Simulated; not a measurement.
# Si5F: what a guessed cell relaxes into, part 3 of 3

The task: take a trial cell of Si5F to zero force and stress.

DFT PBE, scalar-relativistic, plane waves, PAW. Earlier steps stand in the parts before.

**6. Relaxation on the finer mesh**

The end of the coarse run is made exact in the group found at a tolerance of 0.06 Å and reduced to its primitive cell.

input.yaml reads:

```yaml
crystal:
  lattice:
    - [4.2150012869, 0.0, 0.0]
    - [-2.1075006434, 3.6502981914, 0.0]
    - [0.0, 0.0, 8.9717314555]
  atoms:
    - { symbol: Si, position: [0.3333333333, 0.6666666667, 0.0] }
    - { symbol: Si, position: [0.6666666667, 0.3333333333, 0.0] }
    - { symbol: Si, position: [0.0, 0.0, 0.7581424035] }
    - { symbol: Si, position: [0.0, 0.0, 0.2418575965] }
    - { symbol: Si, position: [0.0, 0.0, 0.5] }
    - { symbol: F, position: [0.0, 0.0, 0.0] }
basis:
  ecutwfc: 420
kpoints:
  mp_grid: { grid: [12, 12, 4] }
hamiltonian:
  xc: pbe
scf:
  occupations: { method: gaussian, width: 0.1 }
output:
  forces: true
  stress: true
  eigenvalues: true
relax:
  adjacent_minimum: "off"
  f_tol: 0.01
  max_steps: 80
  cell: { stress_tol: 0.05 }
```

Started as:

```bash
$ dft run input.yaml --threads 1 --pin off --max-ram 2048MiB --backend cpu --events-out ev --progress --plain --runs-dir out
```

The program printed:

```text
Warning: RAYON_NUM_THREADS=1 ignored (pool sized by the plan → 1); use --threads N
Engine: dft, aarch64-unknown-linux-gnu
Pseudopotentials: kind: paw
Pseudopotential: Si, paw, valence charge 4, recommended cutoff 420 eV (normal), Si.paw
Pseudopotential: F, paw, valence charge 7, recommended cutoff 420 eV (normal), F.paw
Functional definition: PBE
  parameter kappa = 0.804
  parameter beta = 0.06672455060314922
  exchange = pbe_x(kappa = kappa, mu = beta*pi^2/3)
  correlation = pbe_c(beta = beta)
Crystal: 6 atoms, lattice volume = 138.039 Å³
Basis set: ecut = 420 eV, 2699 PW (Γ), exchange–correlation on 60×60×120 points (8 copies of the dense FFT grid, shifted against one another)
Bands: 20, of which v1, the nominal top of the filled ones, is band 14 counted from 1 (13 counted from 0)
Symmetry: 24 space group operations
Space group: P6/mmm (ITA 191), of the structure as read, at distance tolerance 5.2e-5 Å
k-points: 57 of 576
Non-local potential: Si, projectors of the file, l = 0: 2, l = 1: 2, l = 2: 2
Non-local potential: F, projectors of the file, l = 0: 2, l = 1: 2, l = 2: 1
PAW form: soft (Blöchl's): semilocal exchange-correlation on the pseudo side does not see the compensation charge
PAW one-centre angular grid: Si, 110 points (default); XC on 64 Gauss nodes
PAW one-centre angular grid: F, 110 points (default); XC on 64 Gauss nodes
Initial density: superposition of atomic densities (neutral atoms: chi_scale 0, normalization atom), corrected by the library's trained network
Initial wavefunctions: pseudopotential atomic-orbital guess
Functional: x = pbe(κ = 0.804, μ = 0.2195149727645171), c = pbe(β = 0.06672455060314922)
SCF iter   1: F=—  HF=-3979.286710 eV  |F-HF|=—  |Δ(HF+E_count)|=         —  Δρ=5.12e-3  dr2=1.52e-1  ethr=1.77e-3  ⟨swp⟩=7.1  Hψ=6751  notcnv=0
preconditioner: auto → Kerker (q_TF=auto, 2.079 Å⁻¹)  [metal: Δε(μ)=0.024 eV  Ē_g=6.973 eV  σ=0.100 eV  W_gap=0.13  n_scr=22 (ndim 8)  ℏωp=15.8 eV  f_vac=0.000  D(μ)=3.59/eV (n_scr^D=24)]
SCF iter   2: F=—  HF=-3979.275015 eV  |F-HF|=—  |Δ(HF+E_count)|=   1.17e-2  Δρ=2.57e-3  dr2=2.60e-2  ethr=5.64e-4  ⟨swp⟩=1.0  Hψ=1596  notcnv=0
SCF iter   3: F=—  HF=-3979.275029 eV  |F-HF|=—  |Δ(HF+E_count)|=   1.44e-5  Δρ=1.43e-3  dr2=2.49e-3  ethr=9.64e-5  ⟨swp⟩=1.7  Hψ=1373  notcnv=0
SCF iter   4: F=—  HF=-3979.274891 eV  |F-HF|=—  |Δ(HF+E_count)|=   1.38e-4  Δρ=5.66e-4  dr2=5.74e-4  ethr=9.22e-6  ⟨swp⟩=2.0  Hψ=1670  notcnv=0
SCF iter   5: F=—  HF=-3979.275014 eV  |F-HF|=—  |Δ(HF+E_count)|=   1.24e-4  Δρ=1.88e-4  dr2=1.13e-4  ethr=2.13e-6  ⟨swp⟩=2.3  Hψ=1613  notcnv=0
SCF iter   6: F=—  HF=-3979.275058 eV  |F-HF|=—  |Δ(HF+E_count)|=   4.33e-5  Δρ=4.74e-5  dr2=7.86e-6  ethr=4.18e-7  ⟨swp⟩=2.2  Hψ=1461  notcnv=0
SCF iter   7: F=—  HF=-3979.275170 eV  |F-HF|=—  |Δ(HF+E_count)|=   1.12e-4  Δρ=1.38e-5  dr2=1.42e-6  ethr=2.91e-8  ⟨swp⟩=2.0  Hψ=1607  notcnv=0
SCF iter   8: F=-3979.275170 eV  HF=-3979.275170 eV  |F-HF|=1.71e-8  |Δ(HF+E_count)|=   1.43e-7  Δρ=2.95e-6  dr2=3.59e-8  ethr=3.70e-10  ⟨swp⟩=8.9  Hψ=5874  notcnv=0
SCF 1 converged in 8 iterations: F = -3979.275170 eV  dr2 = 3.59e-8
relax step   1: F+E_penalty+E_count = -3979.27517001 eV  Δ(F+E_penalty+E_count) = +0.000e0 eV  max|allowed force component| = 3.529e-2 eV/Å  Δτ_max = 0.0000 Å  P = +0.018 GPa  Ω = 138.039 Å³  (8 SCF iters, dr2 threshold 1.00e-7 eV, accepted)
Crystal: 6 atoms, lattice volume = 137.976 Å³
Basis set: ecut = 420 eV, 2677 PW (Γ), exchange–correlation on 60×60×120 points (8 copies of the dense FFT grid, shifted against one another)
Initial density: handed on by an earlier stage of this run
Initial wavefunctions: those handed on with the density
iter 1 solved again at ethr=8.85e-7 eV; its pass at ethr=3.10e-3 eV (dr2=2.39e-4 eV) is discarded
SCF iter   1: F=—  HF=-3979.275525 eV  |F-HF|=—  |Δ(HF+E_count)|=         —  Δρ=1.74e-4  dr2=2.50e-4  ethr=8.85e-7  ⟨swp⟩=2.2  Hψ=6913  notcnv=0
preconditioner: auto → Kerker (q_TF=auto, 2.079 Å⁻¹)  [metal: Δε(μ)=0.013 eV  Ē_g=6.968 eV  σ=0.100 eV  W_gap=0.08  n_scr=22 (ndim 8)  ℏωp=15.8 eV  f_vac=0.000  D(μ)=3.85/eV (n_scr^D=36)]
SCF iter   2: F=—  HF=-3979.275503 eV  |F-HF|=—  |Δ(HF+E_count)|=   2.20e-5  Δρ=7.16e-5  dr2=2.06e-5  ethr=8.85e-7  ⟨swp⟩=1.0  Hψ=1140  notcnv=0
SCF iter   3: F=—  HF=-3979.275608 eV  |F-HF|=—  |Δ(HF+E_count)|=   1.06e-4  Δρ=2.54e-5  dr2=9.16e-7  ethr=7.62e-8  ⟨swp⟩=1.0  Hψ=1140  notcnv=0
SCF iter   4: F=—  HF=-3979.275608 eV  |F-HF|=—  |Δ(HF+E_count)|=   4.53e-8  Δρ=2.58e-5  dr2=5.59e-7  ethr=8.41e-10  ⟨swp⟩=6.7  Hψ=5628  notcnv=0
SCF iter   5: F=-3979.275608 eV  HF=-3979.275608 eV  |F-HF|=1.72e-8  |Δ(HF+E_count)|=   1.26e-7  Δρ=2.93e-6  dr2=3.04e-8  ethr=8.41e-10  ⟨swp⟩=3.0  Hψ=4431  notcnv=0
SCF 2 converged in 5 iterations: F = -3979.275608 eV  dr2 = 3.04e-8
relax step   2: F+E_penalty+E_count = -3979.27560819 eV  Δ(F+E_penalty+E_count) = -4.382e-4 eV  max|allowed force component| = 1.148e-2 eV/Å  Δτ_max = 0.0013 Å  P = +0.009 GPa  Ω = 137.976 Å³  energy of the carried Pulay correction = +3.764e-5 eV  (5 SCF iters, dr2 threshold 2.27e-7 eV, accepted)
Crystal: 6 atoms, lattice volume = 137.880 Å³
Basis set: ecut = 420 eV, 2665 PW (Γ), exchange–correlation on 60×60×120 points (8 copies of the dense FFT grid, shifted against one another)
iter 1 solved again at ethr=4.87e-6 eV; its pass at ethr=3.10e-3 eV (dr2=1.31e-3 eV) is discarded
SCF iter   1: F=—  HF=-3979.276451 eV  |F-HF|=—  |Δ(HF+E_count)|=         —  Δρ=6.88e-4  dr2=1.40e-3  ethr=4.87e-6  ⟨swp⟩=3.0  Hψ=7081  notcnv=0
preconditioner: auto → Kerker (q_TF=auto, 2.079 Å⁻¹)  [metal: Δε(μ)=0.029 eV  Ē_g=6.959 eV  σ=0.100 eV  W_gap=0.16  n_scr=22 (ndim 8)  ℏωp=15.8 eV  f_vac=0.000  D(μ)=3.73/eV (n_scr^D=24)]
SCF iter   2: F=—  HF=-3979.276294 eV  |F-HF|=—  |Δ(HF+E_count)|=   1.57e-4  Δρ=3.45e-4  dr2=2.17e-4  ethr=4.87e-6  ⟨swp⟩=1.1  Hψ=1159  notcnv=0
SCF iter   3: F=—  HF=-3979.276259 eV  |F-HF|=—  |Δ(HF+E_count)|=   3.53e-5  Δρ=2.12e-4  dr2=6.96e-5  ethr=8.04e-7  ⟨swp⟩=2.1  Hψ=1728  notcnv=0
SCF iter   4: F=—  HF=-3979.276364 eV  |F-HF|=—  |Δ(HF+E_count)|=   1.05e-4  Δρ=3.81e-5  dr2=2.47e-6  ethr=2.58e-7  ⟨swp⟩=2.4  Hψ=1718  notcnv=0
SCF iter   5: F=—  HF=-3979.276364 eV  |F-HF|=—  |Δ(HF+E_count)|=   5.42e-7  Δρ=1.24e-5  dr2=1.70e-7  ethr=9.15e-9  ⟨swp⟩=2.4  Hψ=1845  notcnv=0
SCF iter   6: F=-3979.276364 eV  HF=-3979.276364 eV  |F-HF|=1.03e-8  |Δ(HF+E_count)|=   1.22e-9  Δρ=2.67e-6  dr2=1.76e-8  ethr=4.21e-10  ⟨swp⟩=5.0  Hψ=4744  notcnv=0
SCF 3 converged in 6 iterations: F = -3979.276364 eV  dr2 = 1.76e-8
relax step   3: F+E_penalty+E_count = -3979.27636354 eV  Δ(F+E_penalty+E_count) = -7.553e-4 eV  max|allowed force component| = 2.186e-2 eV/Å  Δτ_max = 0.0030 Å  P = -0.052 GPa  Ω = 137.880 Å³  energy of the carried Pulay correction = +9.418e-5 eV  (6 SCF iters, dr2 threshold 1.14e-7 eV, accepted)
Crystal: 6 atoms, lattice volume = 137.580 Å³
iter 1 solved again at ethr=9.52e-7 eV; its pass at ethr=3.10e-3 eV (dr2=2.57e-4 eV) is discarded
SCF iter   1: F=—  HF=-3979.276604 eV  |F-HF|=—  |Δ(HF+E_count)|=         —  Δρ=4.06e-4  dr2=2.46e-4  ethr=9.52e-7  ⟨swp⟩=2.0  Hψ=6995  notcnv=0
preconditioner: auto → Kerker (q_TF=auto, 2.080 Å⁻¹)  [metal: Δε(μ)=0.011 eV  Ē_g=6.952 eV  σ=0.100 eV  W_gap=0.06  n_scr=22 (ndim 8)  ℏωp=15.8 eV  f_vac=0.000  D(μ)=3.62/eV (n_scr^D=24)]
SCF iter   2: F=—  HF=-3979.276566 eV  |F-HF|=—  |Δ(HF+E_count)|=   3.86e-5  Δρ=2.15e-4  dr2=5.78e-5  ethr=9.12e-7  ⟨swp⟩=1.0  Hψ=1140  notcnv=0
SCF iter   3: F=—  HF=-3979.276687 eV  |F-HF|=—  |Δ(HF+E_count)|=   1.21e-4  Δρ=5.55e-5  dr2=3.94e-6  ethr=2.14e-7  ⟨swp⟩=2.0  Hψ=1841  notcnv=0
SCF iter   4: F=—  HF=-3979.276687 eV  |F-HF|=—  |Δ(HF+E_count)|=   1.27e-7  Δρ=2.99e-5  dr2=1.03e-6  ethr=1.46e-8  ⟨swp⟩=2.0  Hψ=1792  notcnv=0
SCF iter   5: F=—  HF=-3979.276686 eV  |F-HF|=—  |Δ(HF+E_count)|=   1.42e-7  Δρ=6.97e-6  dr2=1.35e-7  ethr=3.82e-9  ⟨swp⟩=2.1  Hψ=1692  notcnv=0
SCF iter   6: F=-3979.276686 eV  HF=-3979.276686 eV  |F-HF|=3.53e-9  |Δ(HF+E_count)|=   3.33e-8  Δρ=1.69e-6  dr2=1.36e-8  ethr=1.11e-10  ⟨swp⟩=4.5  Hψ=3726  notcnv=0
SCF 4 converged in 6 iterations: F = -3979.276686 eV  dr2 = 1.36e-8
relax step   4: F+E_penalty+E_count = -3979.27668647 eV  Δ(F+E_penalty+E_count) = -3.229e-4 eV  max|allowed force component| = 1.538e-2 eV/Å  Δτ_max = 0.0044 Å  P = +0.021 GPa  Ω = 137.580 Å³  energy of the carried Pulay correction = +2.717e-4 eV  (6 SCF iters, dr2 threshold 2.99e-8 eV, accepted)
Crystal: 6 atoms, lattice volume = 137.656 Å³
iter 1 solved again at ethr=3.24e-7 eV; its pass at ethr=3.10e-3 eV (dr2=8.74e-5 eV) is discarded
SCF iter   1: F=—  HF=-3979.276563 eV  |F-HF|=—  |Δ(HF+E_count)|=         —  Δρ=1.19e-4  dr2=9.16e-5  ethr=3.24e-7  ⟨swp⟩=2.1  Hψ=6832  notcnv=0
preconditioner: auto → Kerker (q_TF=auto, 2.080 Å⁻¹)  [metal: Δε(μ)=0.005 eV  Ē_g=6.950 eV  σ=0.100 eV  W_gap=0.03  n_scr=22 (ndim 8)  ℏωp=15.8 eV  f_vac=0.000  D(μ)=3.64/eV (n_scr^D=24)]
SCF iter   2: F=—  HF=-3979.276687 eV  |F-HF|=—  |Δ(HF+E_count)|=   1.23e-4  Δρ=6.39e-5  dr2=1.25e-5  ethr=3.24e-7  ⟨swp⟩=1.1  Hψ=1166  notcnv=0
SCF iter   3: F=—  HF=-3979.276684 eV  |F-HF|=—  |Δ(HF+E_count)|=   2.43e-6  Δρ=3.81e-5  dr2=2.00e-6  ethr=4.63e-8  ⟨swp⟩=2.6  Hψ=1820  notcnv=0
SCF iter   4: F=—  HF=-3979.276684 eV  |F-HF|=—  |Δ(HF+E_count)|=   4.42e-7  Δρ=1.00e-5  dr2=1.46e-7  ethr=7.39e-9  ⟨swp⟩=2.3  Hψ=1713  notcnv=0
SCF iter   5: F=-3979.276684 eV  HF=-3979.276684 eV  |F-HF|=4.69e-9  |Δ(HF+E_count)|=   2.92e-8  Δρ=2.37e-6  dr2=1.11e-8  ethr=5.47e-11  ⟨swp⟩=3.1  Hψ=4777  notcnv=0
SCF 5 converged in 5 iterations: F = -3979.276684 eV  dr2 = 1.11e-8
relax step   5: F+E_penalty+E_count = -3979.27668400 eV  Δ(F+E_penalty+E_count) = +2.471e-6 eV  max|allowed force component| = 6.470e-6 eV/Å  Δτ_max = 0.0014 Å  P = +0.006 GPa  Ω = 137.656 Å³  energy of the carried Pulay correction = +2.267e-4 eV  (5 SCF iters, dr2 threshold 1.48e-8 eV, accepted)
Basis set: ecut = 420 eV, 2665 PW (Γ), exchange–correlation on 60×60×128 points (8 copies of the dense FFT grid, shifted against one another)
Initial wavefunctions: pseudopotential atomic-orbital guess (no wavefunctions were taken with the density)
iter 1 solved again at ethr=9.58e-7 eV; its pass at ethr=3.10e-3 eV (dr2=2.59e-4 eV) is discarded
SCF iter   1: F=—  HF=-3979.276419 eV  |F-HF|=—  |Δ(HF+E_count)|=         —  Δρ=3.12e-5  dr2=1.62e-7  ethr=9.58e-7  ⟨swp⟩=3.2  Hψ=9697  notcnv=0
eigensolver tolerance schedule: the retry pair's looser diagonalisation over-reported the residual by 1598.00 of it (diagonalisation noise at 0.98 of the residual, at the tolerance the schedule requests for it); recorded, not acted on — ethr = c·dr2/N_el stays at c = 1.0e-1
preconditioner: auto → Kerker (q_TF=auto, 2.080 Å⁻¹)  [metal: Δε(μ)=0.007 eV  Ē_g=6.949 eV  σ=0.100 eV  W_gap=0.04  n_scr=22 (ndim 8)  ℏωp=15.8 eV  f_vac=0.000  D(μ)=3.64/eV (n_scr^D=24)]
SCF iter   2: F=—  HF=-3979.276424 eV  |F-HF|=—  |Δ(HF+E_count)|=   4.32e-6  Δρ=1.54e-5  dr2=5.24e-8  ethr=5.99e-10  ⟨swp⟩=2.4  Hψ=2100  notcnv=0
SCF iter   3: F=—  HF=-3979.276424 eV  |F-HF|=—  |Δ(HF+E_count)|=   7.35e-7  Δρ=5.16e-6  dr2=9.62e-9  ethr=1.94e-10  ⟨swp⟩=2.0  Hψ=1714  notcnv=0
SCF iter   4: F=—  HF=-3979.276424 eV  |F-HF|=—  |Δ(HF+E_count)|=   4.26e-8  Δρ=6.56e-7  dr2=8.34e-10  ethr=3.56e-11  ⟨swp⟩=2.0  Hψ=1770  notcnv=0
SCF iter   5: F=—  HF=-3979.276424 eV  |F-HF|=—  |Δ(HF+E_count)|=  4.73e-11  Δρ=2.73e-7  dr2=1.58e-10  ethr=3.09e-12  ⟨swp⟩=2.0  Hψ=1595  notcnv=0
SCF iter   6: F=-3979.276424 eV  HF=-3979.276424 eV  |F-HF|=1.36e-12  |Δ(HF+E_count)|=  3.68e-11  Δρ=5.18e-8  dr2=4.85e-12  ethr=1.00e-12  ⟨swp⟩=4.8  Hψ=4196  notcnv=0
SCF 6 converged in 6 iterations: F = -3979.276424 eV  dr2 = 4.85e-12
relax step   6: F+E_penalty+E_count = -3979.27642446 eV  Δ(F+E_penalty+E_count) = +2.595e-4 eV  max|allowed force component| = 2.406e-4 eV/Å  Δτ_max = 0.0000 Å  P = +0.003 GPa  Ω = 137.656 Å³  stress off target by 8.18e-3 GPa  SCF on the basis re-selected at this cell (its energy is not comparable with the rows above)  (6 SCF iters)
basis re-selected at this cell: Δ(F+E_penalty+E_count) = +2.595e-4 eV, ΔP = -0.004 GPa vs the last step (what re-selecting the basis moved, of the pressure what is left beyond the Pulay correction that the steps carried, after the strain that the cell walked since its last selection, with what the two solves' SCF thresholds leave and, on support functions, any second-order correction that the steps lacked; it is no measure of the basis error at this ecutwfc). The dense FFT grid was sized anew with the basis: this SCF ran on 30×30×64 points, the steps before it on 30×30×60, so part of this shift can come from that change (see relax.cell in the input reference). This SCF's stress stands 8.18e-3 GPa from its target on what of the cell is left free (relax.cell.stress_tol is 5.00e-2 GPa) and its largest allowed force component is 2.41e-4 eV/Å (relax.f_tol is 1.00e-2 eV/Å): within both
SCF converged after 6 iterations
Free energy (F): -3979.276424 eV
Harris-Foulkes:  -3979.276424 eV  (|F-HF|=1.36e-12)
Internal energy: -3979.258209 eV  (E = F + TS)
E sigma→0 (E₀):  -3979.267317 eV
Entropy (-TS):   -0.018216 eV (-3.036 meV/atom)
Fermi energy:    4.054654 eV
--- Per-component energies (eV) ---
  E_band       = -63.650456
  E_kinetic    = 394.099647
  E_local      = -1555.845386  (includes V_loc(G=0)·N_el)
  E_nonlocal   = 203.150780
  E_hartree    = 647.929026
  E_xc         = -348.891009
  E_vxc        = -326.426556  (∫ρ·V_xc dr)
  E_paw        = -2760.238885  (= ΣΔE_a)
  E_vpaw       = -74.489043  (= ΣTr[D̂ρ^β])
  E_aug_tail   = 0.002088  (compensation charges beyond the density's cutoff)
  E_ewald      = -559.464469
  E_smearing   = -0.018216  (= −TS)
  E_closure    = -0.000000  (closes the sum)
  Σ components = -3979.276424   (vs F -3979.276424, Δ=0.00e0)
--- Forces (eV/Å), atoms counted from 1 ---
  atom   1  Si    -0.00000000    -0.00000000     0.00000000
  atom   2  Si    -0.00000000     0.00000000     0.00000000
  atom   3  Si     0.00000000     0.00000000    -0.00024058
  atom   4  Si     0.00000000    -0.00000000     0.00024058
  atom   5  Si     0.00000000    -0.00000000     0.00000000
  atom   6  F     -0.00000000     0.00000000     0.00000000
  max |Σ_I F_I| component: 3.70e-17 eV/Å
--- Stress (GPa, compression-positive) ---
       -0.000245       0.000000       0.000000
        0.000000      -0.000245       0.000000
        0.000000       0.000000       0.008179
  P = ⅓ Tr σ = 0.0026 GPa (0.026 kbar)
--- Band table (eV; the first three rows and the last of 57) ---
  k-point 0: bands = ["-21.0008", "-6.1219", "-5.2831", "-4.6827", "-3.1441", "-3.1441", "-2.1158", "0.1301", "1.8087", "2.0392", "2.0392", "3.4436", "4.6464", "4.6464", "5.5111", "5.5111", "6.3490", "7.2145", "7.5103", "7.5103"]
  k-point 1: bands = ["-21.0008", "-6.0859", "-5.5026", "-4.3202", "-3.1441", "-3.1441", "-2.4902", "0.2488", "2.0393", "2.0393", "2.2558", "3.4437", "4.5945", "4.5945", "5.1126", "5.6130", "5.6130", "7.4974", "7.4974", "8.0514"]
  k-point 2: bands = ["-21.0008", "-6.0332", "-5.6661", "-3.9229", "-3.1440", "-3.1440", "-2.9359", "0.3232", "2.0393", "2.0393", "3.1139", "3.4438", "3.9172", "4.5503", "4.5503", "5.7109", "5.7109", "7.4822", "7.4822", "8.4263"]
  k-point 56: bands = ["-20.9487", "-5.5219", "-5.5219", "-4.9826", "-3.4624", "-2.8812", "-0.1704", "-0.1704", "0.9064", "1.4716", "1.4716", "1.6739", "3.7812", "3.7812", "4.0544", "4.0655", "4.0655", "8.3369", "8.3639", "8.3639"]
--- Relaxed structure (5 steps of the walk, 5 accepted, 1 SCFs on fresh bases) ---
  F+E_penalty+E_count = -3979.27642446 eV   max|allowed force component| = 2.406e-4 eV/Å   (the final SCF, on the basis selected at the relaxed cell)
  cell:  # Å, volume = 137.6561 Å³
    - [4.194776838510278, -2.8729063775800088e-11, 0.0]
    - [-2.097388419230259, 3.632783305370839, 0.0]
    - [0.0, 0.0, 9.033317153293979]
  atoms:
    - { symbol: Si, position: [0.33333333333333315, 0.6666666666666665, 4.028216024458499e-21] }
    - { symbol: Si, position: [0.6666666666666665, 0.33333333333333315, 4.028216024458499e-21] }
    - { symbol: Si, position: [1.3653100724569285e-34, 1.4106211132717458e-34, 0.757311563472564] }
    - { symbol: Si, position: [-3.545693752387356e-35, -1.0625457736531706e-35, 0.24268843652743569] }
    - { symbol: Si, position: [-1.4975106096002971e-34, -1.8209836189487037e-34, 0.4999999999999999] }
    - { symbol: F, position: [1.9728507485695028e-35, 1.1688003509892033e-34, 4.028216024458499e-21] }
```

It took 48 s on 1 thread of Arm Neoverse V2, shared host; peak memory 0.43 GiB.

Step by step:

```csv
step,E - E(step 1) (eV/cell),largest force component (eV/Å),pressure (GPa),volume (Å³)
1,0.0000,0.0353,0.02,138.04
2,-0.0004,0.0115,0.01,137.98
3,-0.0012,0.0219,-0.05,137.88
4,-0.0015,0.0154,0.02,137.58
5,-0.0015,0.0000,0.01,137.66
6,-0.0013,0.0002,0.00,137.66
```

Step 1 is the start. Step 6 repeats the geometry before it on a plane-wave basis chosen anew for that cell, so its energy need not be comparable with the rows above.

|  | before | after | change |
| --- | --- | --- | --- |
| a (Å) | 4.215 | 4.195 | -0.5 % |
| b (Å) | 4.215 | 4.195 | -0.5 % |
| c (Å) | 8.972 | 9.033 | +0.7 % |
| volume (Å³/atom) | 23.01 | 22.94 | -0.3 % |
| shortest distance (Å) | 2.170 | 2.192 | +1.0 % |
| space group (0.01 Å) | P6/mmm | P6/mmm | same |

Forces and stress were held to the start's 24 operations: a distortion of lower symmetry was not tested.

**7. Changed: preconditioner local_kerker**

input.yaml reads:

```yaml
crystal:
  lattice:
    - [4.1947768385, 0.0, 0.0]
    - [-2.0973884192, 3.6327833054, 0.0]
    - [0.0, 0.0, 9.0333171533]
  atoms:
    - { symbol: Si, position: [0.3333333333, 0.6666666667, 0.0] }
    - { symbol: Si, position: [0.6666666667, 0.3333333333, 0.0] }
    - { symbol: Si, position: [0.0, 0.0, 0.7573115635] }
    - { symbol: Si, position: [0.0, 0.0, 0.2426884365] }
    - { symbol: Si, position: [0.0, 0.0, 0.5] }
    - { symbol: F, position: [0.0, 0.0, 0.0] }
basis:
  ecutwfc: 420
kpoints:
  mp_grid: { grid: [12, 12, 4] }
hamiltonian:
  xc: pbe
scf:
  occupations: { method: gaussian, width: 0.1 }
  mixing: { preconditioner: local_kerker }
output:
  forces: true
  eigenvalues: true
  stress: true
```

Started as:

```bash
$ dft run input.yaml --threads 1 --pin off --max-ram 2048MiB --backend cpu --events-out ev --progress --plain --runs-dir out
```

The program printed (excerpt; [...] marks lines left out):

```text
Warning: RAYON_NUM_THREADS=1 ignored (pool sized by the plan → 1); use --threads N
[...]
Pseudopotentials: kind: paw
Pseudopotential: Si, paw, valence charge 4, recommended cutoff 420 eV (normal), Si.paw
Pseudopotential: F, paw, valence charge 7, recommended cutoff 420 eV (normal), F.paw
Functional definition: PBE
[...]
Crystal: 6 atoms, lattice volume = 137.656 Å³
[...]
  atom   6  F     -0.00000000     0.00000000     0.00000000
[...]
--- Stress (GPa, compression-positive) ---
       -0.000253      -0.000000      -0.000000
       -0.000000      -0.000253      -0.000000
        0.000000      -0.000000       0.008234
  P = ⅓ Tr σ = 0.0026 GPa (0.026 kbar)
--- Band table (eV; the first three rows and the last of 57) ---
  k-point 0: bands = ["-21.0008", "-6.1219", "-5.2831", "-4.6827", "-3.1442", "-3.1442", "-2.1158", "0.1301", "1.8087", "2.0392", "2.0392", "3.4436", "4.6464", "4.6464", "5.5111", "5.5111", "6.3490", "7.2145", "7.5103", "7.5103"]
[...]
```

It took 7.9 s on 1 thread of Arm Neoverse V2, shared host; peak memory 0.41 GiB.

```csv
run,ending,energy change,pressure (GPa),gap (eV),force (eV/Å),cycles,time
step 6,converged,0,0.0,0.00,0.00,-,48 s
variant,converged,0.0 meV/atom,0.0,0.00,0.00,8,7.9 s
```

With the changed mixing the energy agrees within 0.5 meV/atom.

**8. Results**

This closing draws on all 3 parts. Changes of volume or cell count from the first structure of part 1.

| quantity | value |
| --- | --- |
| symmetry at the end (tolerance 0.05 Å) | space group P6/mmm (No. 191) |
| conventional cell | a = 4.195 Å, b = 4.195 Å, c = 9.033 Å, α = 90.00°, β = 90.00°, γ = 120.00° |
| volume | 22.94 Å³/atom |
| energy over the elements (uncorrected; H, N, O, F and Cl as molecules) | +0.90 eV/atom |
| gap on the mesh | none (metal) |

What this shows: The space group P6/mmm (No. 191) is kept, and the volume per atom grows by 108.6 % from the first guess. With a positive formation energy it can't be a ground state. No finished test with a distortion of lower symmetry is shown, so the end may be a saddle point. A spin-polarised run here lost its starting moments, which speaks against magnetism, though one start doesn't rule it out. Where forces pass 15 eV/Å atoms stand far too close, the PAW spheres overlap strongly and those numbers are rough. Other magnetic orders were not searched.
